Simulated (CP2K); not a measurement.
# UPBE0/SZV-GTH (core potential, admm exchange OPTX, admm type ADMMQ, ngrids 4) run of CH3O2Si (SMILES O=CO[SiH2])

Aim: the vertical doublet–quartet gap of CH3O2Si at UPBE0/SZV-GTH (core potential, admm exchange OPTX, admm type ADMMQ, ngrids 4), from 2 runs. 

Program for the calculation: CP2K 2026.2.

**1. Starting point**

The species is CH3O2Si (7 atoms), meant as a doublet with charge 0. As SMILES, `O=CO[SiH2]`. Geometry: relaxed at GFN2-xTB.

Bond lengths: O1–C2 1.200 Å, C2–O3 1.313 Å, O3–Si4 1.653 Å, C2–H5 1.103 Å, Si4–H6 1.448 Å, Si4–H7 1.446 Å. Angles: O1–C2–O3 125.4°, C2–O3–Si4 130.1°, O1–C2–H5 123.9°, O3–C2–H5 110.7°, O3–Si4–H6 100.1°, O3–Si4–H7 114.7°, H6–Si4–H7 121.6°. A long bond or contact: O1–Si4 3.087 Å.

**2. Energy and gradient at UPBE0/SZV-GTH (core potential, admm exchange OPTX, admm type ADMMQ, ngrids 4)**

gas.inp reads:

```
&GLOBAL
 PROJECT_NAME gas
 RUN_TYPE ENERGY_FORCE
 PRINT_LEVEL MEDIUM
&END GLOBAL
&FORCE_EVAL
 METHOD QS
 &DFT
  BASIS_SET_FILE_NAME GTH_BASIS_SETS
  BASIS_SET_FILE_NAME BASIS_ADMM
  POTENTIAL_FILE_NAME GTH_POTENTIALS
  MULTIPLICITY 2
  UKS T
  &QS
   METHOD GAPW
   EPS_DEFAULT 1.0E-10
  &END QS
  &MGRID
   CUTOFF 250
   REL_CUTOFF 60
   NGRIDS 4
  &END MGRID
  &POISSON
   PERIODIC NONE
   POISSON_SOLVER WAVELET
  &END POISSON
  &SCF
   SCF_GUESS ATOMIC
   EPS_SCF 1.0E-06
   MAX_SCF 80
   ADDED_MOS 10
   &DIAGONALIZATION
    ALGORITHM STANDARD
   &END DIAGONALIZATION
   &MIXING
    METHOD DIRECT_P_MIXING
    ALPHA 0.4
   &END MIXING
  &END SCF
  &XC
   &XC_FUNCTIONAL
    &PBE
     SCALE_X 0.75
     SCALE_C 1.0
    &END PBE
   &END XC_FUNCTIONAL
   &HF
    FRACTION 0.25
    &SCREENING
     EPS_SCHWARZ 1.0E-09
    &END SCREENING
    &MEMORY
     MAX_MEMORY 1050
    &END MEMORY
   &END HF
  &END XC
  &AUXILIARY_DENSITY_MATRIX_METHOD
   ADMM_TYPE ADMMQ
   EXCH_CORRECTION_FUNC OPTX
  &END AUXILIARY_DENSITY_MATRIX_METHOD
  &PRINT
   &MOMENTS
    PERIODIC F
    REFERENCE COM
    MAX_MOMENT 1
   &END MOMENTS
   &MO ON
    ENERGIES T
    OCCUPATION_NUMBERS T
    NDIGITS 6
    &EACH
     QS_SCF 0
    &END EACH
    ADD_LAST NUMERIC
   &END MO
   &HIRSHFELD OFF
   &END HIRSHFELD
  &END PRINT
 &END DFT
 &SUBSYS
  &CELL
   ABC 10.9 10.9 10.9
   PERIODIC NONE
  &END CELL
  &COORD
   O      0.669190    -1.734920    -0.024860
   C      0.938340    -0.717110     0.550080
   O      0.247660     0.397790     0.484870
   Si    -1.169050     0.729380    -0.300460
   H      1.809760    -0.598360     1.216200
   H     -0.978850     2.136040    -0.584680
   H     -1.517050    -0.212810    -1.341150
  &END COORD
  &TOPOLOGY
   &CENTER_COORDINATES
   &END CENTER_COORDINATES
  &END TOPOLOGY
  &KIND O
   BASIS_SET ORB SZV-GTH-q6
   BASIS_SET AUX_FIT cpFIT3
   POTENTIAL GTH-PADE-q6
  &END KIND
  &KIND C
   BASIS_SET ORB SZV-GTH-q4
   BASIS_SET AUX_FIT cpFIT3
   POTENTIAL GTH-PADE-q4
  &END KIND
  &KIND Si
   BASIS_SET ORB SZV-GTH-q4
   BASIS_SET AUX_FIT cpFIT3
   POTENTIAL GTH-PADE-q4
  &END KIND
  &KIND H
   BASIS_SET ORB SZV-GTH-q1
   BASIS_SET AUX_FIT cpFIT3
   POTENTIAL GTH-PADE-q1
  &END KIND
 &END SUBSYS
 &PRINT
  &FORCES ON
  &END FORCES
 &END PRINT
&END FORCE_EVAL
```

The run is started by

```sh
$ OMP_NUM_THREADS=1 cp2k.psmp -i gas.inp > gas.out 2>&1
```

What it wrote:

```text
CP2K| version string:                                       CP2K version 2026.2
[...]
 GLOBAL| Method name                                                        CP2K
[...]
 GLOBAL| Run type                                                   ENERGY_FORCE
[...]
 *** WARNING in qs_environment.F:2191 :: More ADDED_MOs requested for beta ***
 *** spin than available.                                                  ***
 *** WARNING in qs_environment.F:2210 :: More added MOs requested than     ***
 *** available. The full set of unoccupied MOs will be used. Use           ***
 *** 'ADDED_MOS -1' to always use all available MOs and to get rid of this ***
[...]
 DFT| Spin unrestricted (spin-polarized) Kohn-Sham calculation               UKS
 DFT| Multiplicity                                                             2
[...]
 DFT| Charge                                                                   0
[...]
 FUNCTIONAL| PBE:
 QS| Method:                                                                GAPW
[...]
 QS| Density cutoff [a.u.]:                                                125.0
[...]
 QS| Relative density cutoff [a.u.]:                                        30.0
[...]
                             - Atoms:                                          7
[...]
                             - Spherical basis functions:                     19
[...]
 Number of electrons:                                                         12
[...]
     1 P_Mix/Diag. 0.40E+00    3.2     0.72652864       -41.6130256438 -4.16E+01
[...]
    22 DIIS/Diag.  0.18E-06    2.3     0.00000059       -43.0695058881 -1.03E-12
  *** SCF run converged in    22 steps ***
[...]
  Overlap energy of the core charge distribution:               0.00000176065711
  Self energy of the core charge distribution:               -109.45229805845739
  Core Hamiltonian energy:                                     30.83967475429360
  Hartree energy:                                              58.92146442500419
  Exchange-correlation energy:                                 -8.07070630774828
  Hartree-Fock Exchange energy:                                -2.44820417098977
[...]
  Ideal and single determinant S**2 :                    0.750000       0.751803
[...]
                     Mulliken Population Analysis
 #  Atom  Element  Kind  Atomic population (alpha,beta) Net charge  Spin moment
       1     O        1         3.240991     3.168484    -0.409475     0.072506
       2     C        2         1.911208     1.916554     0.172239    -0.005346
       3     O        1         3.310028     3.298884    -0.608912     0.011144
       4     Si       3         2.103264     1.199599     0.697137     0.903665
       5     H        4         0.359965     0.361561     0.278474    -0.001596
       6     H        4         0.538152     0.532103    -0.070255     0.006049
       7     H        4         0.536393     0.522815    -0.059208     0.013577
 # Total charge and spin       12.000000    11.000000    -0.000000     1.000000
[...]
  Dipole moment [Debye]
    X= -0.1015966E+01 Y=  0.1886179E+01 Z=  0.3195408E+00  Total=      2.1660946
 ENERGY| Total FORCE_EVAL ( QS ) energy [hartree]            -43.069505888096479
 FORCES| Atomic forces [hartree/bohr]
 FORCES|   Atom     x               y               z               |f|
 FORCES|      1  2.42797082E-02  1.09995329E-01  5.98862199E-02   1.27572865E-01
 FORCES|      2  2.88241113E-02  3.86899409E-02  3.98974288E-02   6.26062756E-02
 FORCES|      3 -1.43933852E-02 -1.08620402E-01 -4.56121044E-02   1.18684563E-01
 FORCES|      4  9.12783202E-02  2.88751848E-02 -8.26931736E-02   1.26505609E-01
 FORCES|      5 -1.40954710E-01 -1.67386428E-02 -1.07849371E-01   1.78269176E-01
 FORCES|      6 -2.70296982E-02 -1.46874156E-01  2.93937132E-02   1.52205823E-01
 FORCES|      7  3.80190141E-02  9.44653328E-02  1.07113506E-01   1.47791907E-01
 FORCES| Sum     2.33607952E-05 -2.07413625E-04  1.36218985E-04
 FORCES| Total atomic force                                       2.49242353E-04
[...]
```

It took 55 s on 1 thread of Arm Neoverse V2, shared host; peak memory 0.91 GiB.

**3. The quartet**

calc.inp reads:

```
&global
    project_name calc
    run_type ENERGY_FORCE
    print_level MEDIUM
&end global

&force_eval
    method QUICKSTEP
    &dft
        basis_set_file_name GTH_BASIS_SETS
        basis_set_file_name BASIS_ADMM
        potential_file_name GTH_POTENTIALS
        charge 0
        multiplicity 4
        spin_polarized T
        &qs
            method GAPW
            eps_default 1.0E-10
        &end qs
        # plane-wave cutoff in Ry
        &mgrid
            cutoff 250
            rel_cutoff 60
            ngrids 4
        &end mgrid
        &poisson
            periodic NONE
            poisson_solver WAVELET
        &end poisson
        # self-consistent field
        &scf
            scf_guess ATOMIC
            eps_scf 1.0E-06
            max_scf 50
            &ot ON
                minimizer CG
                preconditioner FULL_SINGLE_INVERSE
            &end ot
            &outer_scf
                eps_scf 1.0E-06
                max_scf 8
            &end outer_scf
        &end scf
        # functional
        &xc
            &xc_functional
                &pbe
                    scale_x 0.75
                    scale_c 1.0
                &end pbe
            &end xc_functional
            # exact exchange
            &hf
                fraction 0.25
                &screening
                    eps_schwarz 1.0E-09
                    screen_on_initial_p F
                &end screening
                &interaction_potential
                    potential_type COULOMB
                &end interaction_potential
                &memory
                    max_memory 1050
                &end memory
            &end hf
        &end xc
        &auxiliary_density_matrix_method
            admm_type ADMMQ
            exch_correction_func OPTX
        &end auxiliary_density_matrix_method
        &print
            &moments
                periodic F
                reference COM
                max_moment 1
            &end moments
            &mo_cubes
                nlumo 1
                nhomo -1
                write_cube F
            &end mo_cubes
            &hirshfeld OFF
            &end hirshfeld
        &end print
    &end dft
    # atoms, cell and kinds
    &subsys
        # vacuum box
        &cell
            abc [angstrom] 10.9 10.9 10.9
            periodic NONE
        &end cell
        &coord
            O      0.669190    -1.734920    -0.024860
            C      0.938340    -0.717110     0.550080
            O      0.247660     0.397790     0.484870
            Si    -1.169050     0.729380    -0.300460
            H      1.809760    -0.598360     1.216200
            H     -0.978850     2.136040    -0.584680
            H     -1.517050    -0.212810    -1.341150
        &end coord
        &topology
            &center_coordinates
            &end center_coordinates
        &end topology
        &kind O
            basis_set ORB SZV-GTH-q6
            basis_set AUX_FIT cpFIT3
            potential GTH-PADE-q6
        &end kind
        &kind C
            basis_set ORB SZV-GTH-q4
            basis_set AUX_FIT cpFIT3
            potential GTH-PADE-q4
        &end kind
        &kind Si
            basis_set ORB SZV-GTH-q4
            basis_set AUX_FIT cpFIT3
            potential GTH-PADE-q4
        &end kind
        &kind H
            basis_set ORB SZV-GTH-q1
            basis_set AUX_FIT cpFIT3
            potential GTH-PADE-q1
        &end kind
    &end subsys
    &print
        &forces ON
        &end forces
    &end print
&end force_eval
```

The run is started by

```sh
$ OMP_NUM_THREADS=1 cp2k.psmp -i calc.inp > calc.out 2>&1
```

What it wrote (excerpt; [...] marks lines left out):

```text
CP2K| version string:                                       CP2K version 2026.2
[...]
 GLOBAL| Method name                                                        CP2K
[...]
 GLOBAL| Run type                                                   ENERGY_FORCE
[...]
 DFT| Spin unrestricted (spin-polarized) Kohn-Sham calculation               UKS
 DFT| Multiplicity                                                             4
[...]
 DFT| Charge                                                                   0
[...]
 FUNCTIONAL| PBE:
 QS| Method:                                                                GAPW
[...]
 QS| Density cutoff [a.u.]:                                                125.0
[...]
 QS| Relative density cutoff [a.u.]:                                        30.0
[...]
                             - Atoms:                                          7
[...]
                             - Spherical basis functions:                     19
[...]
 Number of electrons:                                                         13
[...]
     1 OT CG       0.80E-01    3.2     0.14290554       -41.5588092558 -4.16E+01
[...]
    50 OT CG       0.24E+00    2.3     0.00000079       -42.9077488239 -5.15E-11
  *** SCF run converged in    50 steps ***
[...]
  Overlap energy of the core charge distribution:               0.00000176065711
  Self energy of the core charge distribution:               -109.45229805845739
  Core Hamiltonian energy:                                     31.19994154910506
  Hartree energy:                                              58.62096945561553
  Exchange-correlation energy:                                 -8.06520580966601
  Hartree-Fock Exchange energy:                                -2.47193317660306
[...]
                     Mulliken Population Analysis
 #  Atom  Element  Kind  Atomic population (alpha,beta) Net charge  Spin moment
       1     O        1         3.659367     2.555519    -0.214885     1.103848
       2     C        2         2.322790     1.683405    -0.006195     0.639385
       3     O        1         3.432596     3.175870    -0.608466     0.256727
       4     Si       3         2.112764     1.213662     0.673574     0.899103
[...]
  Dipole moment [Debye]
    X= -0.6505174E+00 Y=  0.6364993E+00 Z=  0.5748098E-01  Total=      0.9119257
[...]
 HOMO - LUMO gap [eV] :    4.082411
 ENERGY| Total FORCE_EVAL ( QS ) energy [hartree]            -42.907748823950584
[...]
```

Run time: 3.1 min. Hardware: 1 thread of Arm Neoverse V2, shared host; peak memory 0.91 GiB.

**4. Summary of results**

Level: UPBE0/SZV-GTH (core potential, admm exchange OPTX, admm type ADMMQ, ngrids 4).

| quantity | value |
| --- | --- |
| doublet: total energy | -43.06951 Eh |
| doublet: dipole moment | 2.17 D |
| doublet: HOMO energy (highest over α and β) | -8.02 eV |
| doublet: LUMO energy (lowest over α and β) | -4.60 eV |
| doublet: ⟨S²⟩ | 0.752 |
| doublet: largest force on an atom | 9.167 eV/Å |
| quartet: total energy | -42.90775 Eh |
| quartet: dipole moment | 0.91 D |
| quartet: HOMO energy (highest over α and β) | -5.51 eV |
| quartet: ⟨S²⟩ | 3.753 |
| quartet: largest force on an atom | 23.344 eV/Å |
| vertical energy of the quartet above the doublet | 4.402 eV |

What this shows: At this shape the quartet lies 4.40 eV (102 kcal/mol) above the doublet. The largest force (doublet) is 9.17 eV/Å: too large for a shape near rest, so the state or the gradient is in doubt. In a minimal basis such a difference can be off by several eV, whatever the method.
